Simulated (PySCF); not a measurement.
# C₃H₆ClFSi: core binding energies at several levels of theory

Aim: compute the core binding energies of C₃H₆ClFSi (`F[Si@@H]1CC[C@H]1Cl`) at several levels, and see how far they spread and what each costs.

Computed with PySCF 2.14.0, with density-fitted response routines of our own, on a single molecule in the gas phase. Atoms count from 0, in the outputs and in this text.

## 1. Starting geometry

12 atoms, charge 0, multiplicity 1; geometry from: GFN2-xTB. The atoms were then displaced at random by about 0.01 Å, so the start is not that level's minimum.

Bonds of the start (Å): F0–Si1 1.63, Si1–C2 1.92, C2–C3 1.50, C3–C4 1.53, C4–Cl5 1.77, C4–Si1 1.92, Si1–H6 1.45, C2–H7 1.09, C2–H8 1.11, C3–H9 1.09, C3–H10 1.13, C4–H11 1.10.

## 2. Relaxing the molecule at PBE0-D3(BJ)/def2-SVP

The job: settings as JSON, then the geometry in Å.

```
{"job": {"xc": "PBE0", "basis": "def2-SVP", "d3": "d3bj", "grid": 1, "shake": 0.01, "kind": "geom"}, "charge": 0, "multiplicity": 1}
F      2.044140    -0.020510     1.715900
Si     1.309080    -0.257210     0.281560
C      0.194870     1.164630    -0.366820
C     -0.994570     0.250320    -0.386280
C     -0.475860    -0.948480     0.412760
Cl    -0.845210    -2.527100    -0.306490
H      2.313720    -0.933840    -0.521020
H      0.462350     1.611930    -1.328960
H      0.099120     1.989020     0.371980
H     -1.267100    -0.062150    -1.389290
H     -1.926510     0.690320     0.067120
H     -0.874340    -0.985200     1.440520
```

Command:

```sh
> OMP_NUM_THREADS=1 python probes_run.py task.json out
```

This one command runs all jobs of the session in turn.

Log:

```text
step   0  E = -966.60463464  max force = 0.028605
step   1  E = -966.60625467  max force = 0.028472
step   2  E = -966.60908002  max force = 0.009175
step   3  E = -966.60948490  max force = 0.001268
step   4  E = -966.60961139  max force = 0.002046
step   5  E = -966.60988235  max force = 0.004820
step   6  E = -966.61013391  max force = 0.005523
step   7  E = -966.61034546  max force = 0.004004
step   8  E = -966.61054402  max force = 0.001171
step   9  E = -966.61071020  max force = 0.002772
step  10  E = -966.61083999  max force = 0.003164
step  11  E = -966.61096020  max force = 0.001844
step  12  E = -966.61099499  max force = 0.000491
step  13  E = -966.61099953  max force = 0.000218
optimisation converged
```

It took 2 min on 1 thread of Arm Neoverse N1, shared host; peak memory 0.49 GiB.

Step by step:

| step | energy from step 0 (eV) | largest force component (eV/Å) |
| --- | --- | --- |
| 0 | 0.0000 | 1.4709 |
| 1 | -0.0441 | 1.4641 |
| 2 | -0.1210 | 0.4718 |
| 3 | -0.1320 | 0.0652 |
| 4 | -0.1354 | 0.1052 |
| 5 | -0.1428 | 0.2479 |
| 6 | -0.1496 | 0.2840 |
| 7 | -0.1554 | 0.2059 |
| 8 | -0.1608 | 0.0602 |
| 9 | -0.1653 | 0.1425 |
| 10 | -0.1689 | 0.1627 |
| 11 | -0.1721 | 0.0948 |
| 12 | -0.1731 | 0.0252 |
| 13 | -0.1732 | 0.0112 |

Close pairs (by a distance rule), those that changed most:

```csv
bond,before (Å),after (Å),change (Å)
C2–C3,1.500,1.553,+0.053
Si1–C2,1.919,1.878,-0.041
Si1–H6,1.453,1.487,+0.034
Si1–C4,1.919,1.888,-0.031
C3–H10,1.126,1.101,-0.025
C3–C4,1.531,1.549,+0.018
C3–H9,1.085,1.102,+0.017
C2–H8,1.111,1.101,-0.010
```

The next job starts from the end point, and lists it.

| at the end point | value |
| --- | --- |
| point group (found at 0.08 Å tolerance) | C1 |
| rotational constants (GHz, main isotopes) | 3.579, 1.572, 1.181 |
| dipole moment (D) | 2.15 |

## 3. Core-electron binding energies: SCAN, X2C

The job: settings as JSON, then the geometry in Å.

```
{"job": {"kind": "xps"}, "charge": 0, "multiplicity": 1}
F      1.469760     0.227050     2.274257
Si     1.044103    -0.161546     0.754996
C      0.322639     1.156485    -0.372104
C     -0.679555     0.062568    -0.831606
C     -0.685177    -0.842817     0.425356
Cl    -1.008655    -2.567906     0.156376
H      2.143968    -0.981638     0.181959
H      0.925826     1.621362    -1.163370
H     -0.181498     1.950636     0.200901
H     -0.266950    -0.507548    -1.679573
H     -1.674364     0.425837    -1.133040
H     -1.414111    -0.474317     1.163554
```

Level: delta-SCF UKS SCAN, pcX-2 on the ionised atom, pcseg-1 elsewhere, spin-free X2C.

Log:

```text
ground state, core basis on atom 0 (F), 153 functions
  cycle   1  E = -969.30793752  |g| = 7.13e-01
  cycle   2  E = -969.13764168  |g| = 1.28e+00
  cycle   3  E = -969.39576220  |g| = 1.53e-01
  cycle   4  E = -969.40056286  |g| = 5.05e-02
  cycle   5  E = -969.40108818  |g| = 1.70e-02
  cycle   6  E = -969.40116428  |g| = 6.40e-03
  cycle   7  E = -969.40117398  |g| = 2.47e-03
  cycle   8  E = -969.40117725  |g| = 6.31e-04
  cycle   9  E = -969.40117415  |g| = 1.02e-04
  E(ground) = -969.43879656 Eh
hole in F 1s of atom 0
  cycle   1  E = -943.05066528  |g| = 2.58e+00
  cycle   2  E = -942.82248087  |g| = 2.19e+00
  cycle   3  E = -943.85925158  |g| = 4.18e-01
  cycle   4  E = -943.89606978  |g| = 2.97e-01
  cycle   5  E = -943.94903208  |g| = 6.48e-02
  cycle   6  E = -943.95075179  |g| = 3.34e-02
  cycle   7  E = -943.95141263  |g| = 5.39e-03
  cycle   8  E = -943.95142419  |g| = 2.98e-03
  cycle   9  E = -943.95142852  |g| = 5.95e-04
  cycle  10  E = -943.95142757  |g| = 3.25e-04
  E(ion) = -943.99475603 Eh   <S^2> = 0.7568   hole on atom = 1.000   binding energy = 692.368 eV
ground state, core basis on atom 1 (Si), 164 functions
  cycle   1  E = -969.45787973  |g| = 3.09e-01
  cycle   2  E = -969.45341983  |g| = 2.05e-01
  cycle   3  E = -969.45501645  |g| = 1.75e-01
  cycle   4  E = -969.45992337  |g| = 1.48e-02
  cycle   5  E = -969.45995692  |g| = 4.54e-03
  cycle   6  E = -969.45996472  |g| = 8.43e-04
  cycle   7  E = -969.45996286  |g| = 2.83e-04
  E(ground) = -969.45429455 Eh
hole in Si 1s of atom 1
  cycle   1  E = -900.48875597  |g| = 4.35e+00
  cycle   2  E = -898.48021206  |g| = 2.78e+00
  cycle   3  E = -897.29030104  |g| = 2.16e+00
  cycle   4  E = -901.13254544  |g| = 9.96e-01
  cycle   5  E = -901.45235383  |g| = 4.82e-01
  cycle   6  E = -901.54051513  |g| = 1.05e-01
  cycle   7  E = -901.54468711  |g| = 5.35e-02
  cycle   8  E = -901.54633151  |g| = 7.97e-03
  cycle   9  E = -901.54636287  |g| = 2.11e-03
  cycle  10  E = -901.54636560  |g| = 9.81e-04
  cycle  11  E = -901.54636584  |g| = 4.86e-04
  E(ion) = -901.54859763 Eh   <S^2> = 0.7526   hole on atom = 1.000   binding energy = 1847.808 eV
hole in Si 2p of atom 1
  cycle   1  E = -965.15044235  |g| = 1.24e+00
  cycle   2  E = -964.59114972  |g| = 1.42e+00
  cycle   3  E = -965.36948922  |g| = 3.96e-01
  cycle   4  E = -965.46941213  |g| = 9.65e-02
  cycle   5  E = -965.47091176  |g| = 8.06e-02
  cycle   6  E = -965.47373316  |g| = 1.71e-02
  cycle   7  E = -965.47383517  |g| = 7.14e-03
  cycle   8  E = -965.47385780  |g| = 2.54e-03
  cycle   9  E = -965.47386201  |g| = 7.33e-04
  cycle  10  E = -965.47386209  |g| = 2.89e-04
  E(ion) = -965.47845665 Eh   <S^2> = 0.7513   hole on atom = 1.003   binding energy = 108.188 eV
  2p3/2 = 107.925 eV   2p1/2 = 108.551 eV
ground state, core basis on atom 2 (C), 153 functions
  cycle   1  E = -969.35617025  |g| = 6.38e-02
  cycle   2  E = -969.35614294  |g| = 3.38e-02
  cycle   3  E = -969.35633041  |g| = 2.23e-02
  cycle   4  E = -969.35643123  |g| = 6.46e-03
  cycle   5  E = -969.35644033  |g| = 1.02e-03
  cycle   6  E = -969.35644114  |g| = 3.47e-04
  E(ground) = -969.39216908 Eh
hole in C 1s of atom 2
  cycle   1  E = -958.09907889  |g| = 1.51e+00
  cycle   2  E = -957.20800741  |g| = 1.95e+00
  cycle   3  E = -958.61353196  |g| = 3.73e-01
  cycle   4  E = -958.65836263  |g| = 2.13e-01
  cycle   5  E = -958.67464793  |g| = 8.46e-02
  cycle   6  E = -958.67695915  |g| = 2.23e-02
  cycle   7  E = -958.67719955  |g| = 5.62e-03
  cycle   8  E = -958.67721879  |g| = 2.55e-03
  cycle   9  E = -958.67722447  |g| = 1.15e-03
  cycle  10  E = -958.67722475  |g| = 5.55e-04
  cycle  11  E = -958.67722616  |g| = 2.80e-04
  E(ion) = -958.71124232 Eh   <S^2> = 0.7696   hole on atom = 1.000   binding energy = 290.643 eV
ground state, core basis on atom 3 (C), 153 functions
  cycle   1  E = -969.35624421  |g| = 5.82e-02
  cycle   2  E = -969.35618001  |g| = 2.41e-02
  cycle   3  E = -969.35618433  |g| = 2.36e-02
  cycle   4  E = -969.35632539  |g| = 3.25e-03
  cycle   5  E = -969.35632633  |g| = 5.88e-04
  cycle   6  E = -969.35632543  |g| = 9.24e-05
  E(ground) = -969.39202413 Eh
hole in C 1s of atom 3
  cycle   1  E = -958.07751506  |g| = 1.51e+00
  cycle   2  E = -957.03886803  |g| = 2.05e+00
  cycle   3  E = -958.57442030  |g| = 4.07e-01
  cycle   4  E = -958.61833239  |g| = 2.64e-01
  cycle   5  E = -958.64917198  |g| = 8.04e-02
  cycle   6  E = -958.65152864  |g| = 2.11e-02
  cycle   7  E = -958.65168552  |g| = 1.13e-02
  cycle   8  E = -958.65173937  |g| = 3.92e-03
  cycle   9  E = -958.65175135  |g| = 1.37e-03
  cycle  10  E = -958.65175374  |g| = 6.02e-04
  cycle  11  E = -958.65175469  |g| = 2.35e-04
  E(ion) = -958.68602306 Eh   <S^2> = 0.7721   hole on atom = 1.000   binding energy = 291.325 eV
ground state, core basis on atom 4 (C), 153 functions
  cycle   1  E = -969.35842807  |g| = 5.87e-02
  cycle   2  E = -969.35839991  |g| = 2.20e-02
  cycle   3  E = -969.35841600  |g| = 2.07e-02
  cycle   4  E = -969.35852071  |g| = 2.64e-03
  cycle   5  E = -969.35852272  |g| = 7.77e-04
  cycle   6  E = -969.35852217  |g| = 9.45e-05
  E(ground) = -969.39376667 Eh
hole in C 1s of atom 4
  cycle   1  E = -958.05469583  |g| = 1.52e+00
  cycle   2  E = -956.74142780  |g| = 2.21e+00
  cycle   3  E = -958.54456935  |g| = 4.58e-01
  cycle   4  E = -958.61741628  |g| = 2.30e-01
  cycle   5  E = -958.63744996  |g| = 1.00e-01
  cycle   6  E = -958.64069136  |g| = 2.40e-02
  cycle   7  E = -958.64095363  |g| = 6.52e-03
  cycle   8  E = -958.64098336  |g| = 3.13e-03
  cycle   9  E = -958.64099073  |g| = 1.54e-03
  cycle  10  E = -958.64099295  |g| = 7.14e-04
  cycle  11  E = -958.64099483  |g| = 2.44e-04
  E(ion) = -958.67253096 Eh   <S^2> = 0.7776   hole on atom = 1.000   binding energy = 291.740 eV
ground state, core basis on atom 5 (Cl), 164 functions
  cycle   1  E = -969.53845818  |g| = 4.86e-01
  cycle   2  E = -969.53859366  |g| = 4.87e-02
  cycle   3  E = -969.53851482  |g| = 4.02e-02
  cycle   4  E = -969.53874719  |g| = 1.10e-02
  cycle   5  E = -969.53877857  |g| = 3.10e-03
  cycle   6  E = -969.53878075  |g| = 6.38e-04
  cycle   7  E = -969.53877940  |g| = 1.36e-04
  E(ground) = -969.56083508 Eh
hole in Cl 1s of atom 5
  cycle   1  E = -864.34288757  |g| = 5.47e+00
  cycle   2  E = -863.82486330  |g| = 2.46e+00
  cycle   3  E = -860.33151280  |g| = 2.49e+00
  cycle   4  E = -865.55044061  |g| = 2.73e-01
  cycle   5  E = -865.54552583  |g| = 2.90e-01
  cycle   6  E = -865.58505085  |g| = 5.90e-02
  cycle   7  E = -865.58656431  |g| = 1.67e-02
  cycle   8  E = -865.58669106  |g| = 6.22e-03
  cycle   9  E = -865.58670489  |g| = 3.03e-03
  cycle  10  E = -865.58670790  |g| = 9.34e-04
  cycle  11  E = -865.58670924  |g| = 3.39e-04
  E(ion) = -865.61626945 Eh   <S^2> = 0.7524   hole on atom = 1.000   binding energy = 2828.476 eV
hole in Cl 2p of atom 5
  cycle   1  E = -961.47793728  |g| = 1.70e+00
  cycle   2  E = -960.62934866  |g| = 1.66e+00
  cycle   3  E = -961.60348100  |g| = 7.58e-01
  cycle   4  E = -961.92872623  |g| = 1.58e-01
  cycle   5  E = -961.93676744  |g| = 1.08e-01
  cycle   6  E = -961.94188420  |g| = 3.26e-02
  cycle   7  E = -961.94232613  |g| = 1.17e-02
  cycle   8  E = -961.94237696  |g| = 4.59e-03
  cycle   9  E = -961.94238528  |g| = 1.24e-03
  cycle  10  E = -961.94238535  |g| = 2.97e-04
  E(ion) = -961.97257822 Eh   <S^2> = 0.7517   hole on atom = 1.001   binding energy = 206.487 eV
  2p3/2 = 205.888 eV   2p1/2 = 207.542 eV
```

Wall time 84 s (1 thread of Arm Neoverse N1, shared host); peak memory 0.61 GiB.

Binding energies by hole, beside the orbital energy of the ground state; the difference holds orbital relaxation and, for a density functional, its self-interaction error:

| hole | stands for | environment | ΔSCF (eV; 2p as the shell's mean) | −ε (eV) | ⟨S²⟩ |
| --- | --- | --- | --- | --- | --- |
| F1s on F0 | F0 | fluorine bonded to Si | 692.37 | 666.6 | 0.757 |
| Si1s on Si1 | Si1 | silicon bonded to 2 C, F, H, in a 4-membered ring | 1847.81 | 1794.6 | 0.753 |
| Si2p on Si1 | Si1 | silicon bonded to 2 C, F, H, in a 4-membered ring | 108.13 | 97.3 | 0.751 |
| C1s on C2 | C2 | sp3 CH2 bonded to Si | 290.64 | 274.0 | 0.770 |
| C1s on C3 | C3 | sp3 CH2 in a ring | 291.33 | 274.6 | 0.772 |
| C1s on C4 | C4 | sp3 CH bonded to Cl and Si | 291.74 | 275.2 | 0.778 |
| Cl1s on Cl5 | Cl5 | chlorine bonded to C | 2828.48 | 2763.5 | 0.752 |
| Cl2p on Cl5 | Cl5 | chlorine bonded to C | 206.44 | 193.3 | 0.752 |

With the spin-orbit splitting: Si1 2p3/2 107.92, 2p1/2 108.55 eV; Cl5 2p3/2 205.89, 2p1/2 207.54 eV. The table gives each 2p level as the mean over the whole 2p shell (two parts 2p3/2, one part 2p1/2), which differs a little from the single hole in the log.

## 4. X-ray photoelectron lines: B3LYP, X2C

Same as in step 3 but for these lines:

```diff
@@ -1,2 +1,2 @@
-{"job": {"kind": "xps"}, "charge": 0, "multiplicity": 1}
+{"job": {"kind": "xps", "xc": "B3LYP"}, "charge": 0, "multiplicity": 1}
 F      1.469760     0.227050     2.274257
```

Method: delta-SCF UKS B3LYP, pcX-2 on the ionised atom, pcseg-1 elsewhere, spin-free X2C.

Log:

```text
ground state, core basis on atom 0 (F), 153 functions
  cycle   1  E = -969.40485316  |g| = 6.52e-01
  cycle   2  E = -969.29419153  |g| = 1.10e+00
  cycle   3  E = -969.48018231  |g| = 1.05e-01
  cycle   4  E = -969.48247962  |g| = 3.54e-02
  cycle   5  E = -969.48276223  |g| = 1.04e-02
  cycle   6  E = -969.48279246  |g| = 2.25e-03
  cycle   7  E = -969.48279266  |g| = 7.24e-04
  cycle   8  E = -969.48279453  |g| = 2.33e-04
  E(ground) = -969.48225239 Eh
hole in F 1s of atom 0
  cycle   1  E = -943.14253281  |g| = 2.60e+00
  cycle   2  E = -943.11948524  |g| = 2.12e+00
  cycle   3  E = -944.01140351  |g| = 3.11e-01
  cycle   4  E = -944.02319847  |g| = 2.17e-01
  cycle   5  E = -944.04971492  |g| = 3.28e-02
  cycle   6  E = -944.05020247  |g| = 1.36e-02
  cycle   7  E = -944.05030482  |g| = 2.62e-03
  cycle   8  E = -944.05030691  |g| = 7.78e-04
  cycle   9  E = -944.05030736  |g| = 1.98e-04
  E(ion) = -944.04935039 Eh   <S^2> = 0.7546   hole on atom = 1.000   binding energy = 692.065 eV
ground state, core basis on atom 1 (Si), 164 functions
  cycle   1  E = -969.50691344  |g| = 1.82e-01
  cycle   2  E = -969.50571794  |g| = 1.23e-01
  cycle   3  E = -969.50704574  |g| = 7.74e-02
  cycle   4  E = -969.50799973  |g| = 1.02e-02
  cycle   5  E = -969.50801274  |g| = 2.20e-03
  cycle   6  E = -969.50801686  |g| = 3.98e-04
  E(ground) = -969.50790001 Eh
hole in Si 1s of atom 1
  cycle   1  E = -900.57658912  |g| = 4.39e+00
  cycle   2  E = -900.66226524  |g| = 2.15e+00
  cycle   3  E = -901.30490659  |g| = 8.05e-01
  cycle   4  E = -901.61281535  |g| = 3.09e-01
  cycle   5  E = -901.64150860  |g| = 1.53e-01
  cycle   6  E = -901.65057416  |g| = 1.94e-02
  cycle   7  E = -901.65071107  |g| = 9.50e-03
  cycle   8  E = -901.65075890  |g| = 1.97e-03
  cycle   9  E = -901.65076018  |g| = 5.30e-04
  cycle  10  E = -901.65076046  |g| = 2.23e-04
  E(ion) = -901.65062895 Eh   <S^2> = 0.7518   hole on atom = 1.000   binding energy = 1846.490 eV
hole in Si 2p of atom 1
  cycle   1  E = -965.20771502  |g| = 1.23e+00
  cycle   2  E = -965.11533272  |g| = 1.10e+00
  cycle   3  E = -965.49690329  |g| = 2.75e-01
  cycle   4  E = -965.52940162  |g| = 1.04e-01
  cycle   5  E = -965.53204782  |g| = 4.67e-02
  cycle   6  E = -965.53300766  |g| = 7.95e-03
  cycle   7  E = -965.53304055  |g| = 1.78e-03
  cycle   8  E = -965.53304269  |g| = 6.40e-04
  cycle   9  E = -965.53304221  |g| = 2.11e-04
  E(ion) = -965.53290596 Eh   <S^2> = 0.7515   hole on atom = 1.002   binding energy = 108.165 eV
  2p3/2 = 107.903 eV   2p1/2 = 108.525 eV
ground state, core basis on atom 2 (C), 153 functions
  cycle   1  E = -969.43098922  |g| = 4.69e-02
  cycle   2  E = -969.43093770  |g| = 3.00e-02
  cycle   3  E = -969.43106998  |g| = 1.94e-02
  cycle   4  E = -969.43114153  |g| = 3.91e-03
  cycle   5  E = -969.43114474  |g| = 5.95e-04
  cycle   6  E = -969.43114620  |g| = 1.68e-04
  E(ground) = -969.43135299 Eh
hole in C 1s of atom 2
  cycle   1  E = -958.17972307  |g| = 1.52e+00
  cycle   2  E = -957.53347340  |g| = 1.83e+00
  cycle   3  E = -958.71353213  |g| = 2.88e-01
  cycle   4  E = -958.74316730  |g| = 1.26e-01
  cycle   5  E = -958.74863535  |g| = 4.43e-02
  cycle   6  E = -958.74927939  |g| = 9.47e-03
  cycle   7  E = -958.74932681  |g| = 2.07e-03
  cycle   8  E = -958.74933011  |g| = 1.29e-03
  cycle   9  E = -958.74933146  |g| = 5.46e-04
  cycle  10  E = -958.74933303  |g| = 1.75e-04
  E(ion) = -958.74952265 Eh   <S^2> = 0.7605   hole on atom = 1.000   binding energy = 290.667 eV
ground state, core basis on atom 3 (C), 153 functions
  cycle   1  E = -969.43109641  |g| = 4.32e-02
  cycle   2  E = -969.43106363  |g| = 1.98e-02
  cycle   3  E = -969.43109071  |g| = 1.64e-02
  cycle   4  E = -969.43115579  |g| = 2.14e-03
  cycle   5  E = -969.43115753  |g| = 3.38e-04
  E(ground) = -969.43119615 Eh
hole in C 1s of atom 3
  cycle   1  E = -958.15771997  |g| = 1.52e+00
  cycle   2  E = -957.37582452  |g| = 1.93e+00
  cycle   3  E = -958.67801309  |g| = 3.17e-01
  cycle   4  E = -958.71107639  |g| = 1.61e-01
  cycle   5  E = -958.72255619  |g| = 4.75e-02
  cycle   6  E = -958.72348155  |g| = 9.48e-03
  cycle   7  E = -958.72352407  |g| = 3.35e-03
  cycle   8  E = -958.72353020  |g| = 1.66e-03
  cycle   9  E = -958.72353146  |g| = 5.07e-04
  cycle  10  E = -958.72353227  |g| = 1.23e-04
  E(ion) = -958.72362049 Eh   <S^2> = 0.7611   hole on atom = 1.000   binding energy = 291.368 eV
ground state, core basis on atom 4 (C), 153 functions
  cycle   1  E = -969.43243888  |g| = 4.38e-02
  cycle   2  E = -969.43234605  |g| = 2.69e-02
  cycle   3  E = -969.43242854  |g| = 1.96e-02
  cycle   4  E = -969.43252102  |g| = 2.21e-03
  cycle   5  E = -969.43252139  |g| = 3.45e-04
  E(ground) = -969.43248585 Eh
hole in C 1s of atom 4
  cycle   1  E = -958.13366750  |g| = 1.53e+00
  cycle   2  E = -957.05824653  |g| = 2.11e+00
  cycle   3  E = -958.65014866  |g| = 3.69e-01
  cycle   4  E = -958.70114990  |g| = 1.58e-01
  cycle   5  E = -958.71181718  |g| = 5.55e-02
  cycle   6  E = -958.71283504  |g| = 1.27e-02
  cycle   7  E = -958.71290949  |g| = 2.68e-03
  cycle   8  E = -958.71291567  |g| = 1.46e-03
  cycle   9  E = -958.71291728  |g| = 5.74e-04
  cycle  10  E = -958.71291818  |g| = 2.25e-04
  E(ion) = -958.71284932 Eh   <S^2> = 0.7637   hole on atom = 1.000   binding energy = 291.696 eV
ground state, core basis on atom 5 (Cl), 164 functions
  cycle   1  E = -969.61474561  |g| = 2.66e-01
  cycle   2  E = -969.61479762  |g| = 5.20e-02
  cycle   3  E = -969.61466545  |g| = 4.53e-02
  cycle   4  E = -969.61506074  |g| = 1.23e-02
  cycle   5  E = -969.61509517  |g| = 2.02e-03
  cycle   6  E = -969.61509651  |g| = 4.50e-04
  E(ground) = -969.61539561 Eh
hole in Cl 1s of atom 5
  cycle   1  E = -864.50971877  |g| = 5.52e+00
  cycle   2  E = -864.78784459  |g| = 2.24e+00
  cycle   3  E = -865.34027201  |g| = 9.31e-01
  cycle   4  E = -865.71164251  |g| = 2.86e-01
  cycle   5  E = -865.74945284  |g| = 1.24e-01
  cycle   6  E = -865.75667531  |g| = 1.70e-02
  cycle   7  E = -865.75676741  |g| = 1.10e-02
  cycle   8  E = -865.75681264  |g| = 1.92e-03
  cycle   9  E = -865.75681409  |g| = 5.73e-04
  cycle  10  E = -865.75681415  |g| = 2.74e-04
  E(ion) = -865.75719118 Eh   <S^2> = 0.7513   hole on atom = 1.000   binding energy = 2826.126 eV
hole in Cl 2p of atom 5
  cycle   1  E = -961.57518585  |g| = 1.66e+00
  cycle   2  E = -961.49377329  |g| = 1.31e+00
  cycle   3  E = -961.97290676  |g| = 3.38e-01
  cycle   4  E = -962.02845739  |g| = 1.31e-01
  cycle   5  E = -962.03664420  |g| = 4.03e-02
  cycle   6  E = -962.03739983  |g| = 8.79e-03
  cycle   7  E = -962.03743530  |g| = 2.32e-03
  cycle   8  E = -962.03743761  |g| = 8.49e-04
  cycle   9  E = -962.03743825  |g| = 2.45e-04
  E(ion) = -962.03777979 Eh   <S^2> = 0.7528   hole on atom = 1.001   binding energy = 206.197 eV
  2p3/2 = 205.487 eV   2p1/2 = 207.144 eV
```

It took 1.8 min on 1 thread of Arm Neoverse N1, shared host; peak memory 0.64 GiB.

Binding energies by hole, beside the orbital energy of the ground state; the difference holds orbital relaxation and, for a density functional, its self-interaction error:

| hole | stands for | environment | ΔSCF (eV; 2p as the shell's mean) | −ε (eV) | ⟨S²⟩ |
| --- | --- | --- | --- | --- | --- |
| F1s on F0 | F0 | fluorine bonded to Si | 692.06 | 672.1 | 0.755 |
| Si1s on Si1 | Si1 | silicon bonded to 2 C, F, H, in a 4-membered ring | 1846.49 | 1804.1 | 0.752 |
| Si2p on Si1 | Si1 | silicon bonded to 2 C, F, H, in a 4-membered ring | 108.11 | 99.9 | 0.752 |
| C1s on C2 | C2 | sp3 CH2 bonded to Si | 290.67 | 277.3 | 0.761 |
| C1s on C3 | C3 | sp3 CH2 in a ring | 291.37 | 277.9 | 0.761 |
| C1s on C4 | C4 | sp3 CH bonded to Cl and Si | 291.70 | 278.6 | 0.764 |
| Cl1s on Cl5 | Cl5 | chlorine bonded to C | 2826.13 | 2771.9 | 0.751 |
| Cl2p on Cl5 | Cl5 | chlorine bonded to C | 206.04 | 196.1 | 0.753 |

With the spin-orbit splitting: Si1 2p3/2 107.90, 2p1/2 108.53 eV; Cl5 2p3/2 205.49, 2p1/2 207.14 eV. The table gives each 2p level as the mean over the whole 2p shell (two parts 2p3/2, one part 2p1/2), which differs a little from the single hole in the log.

(Part 1 of 4 ends here.)
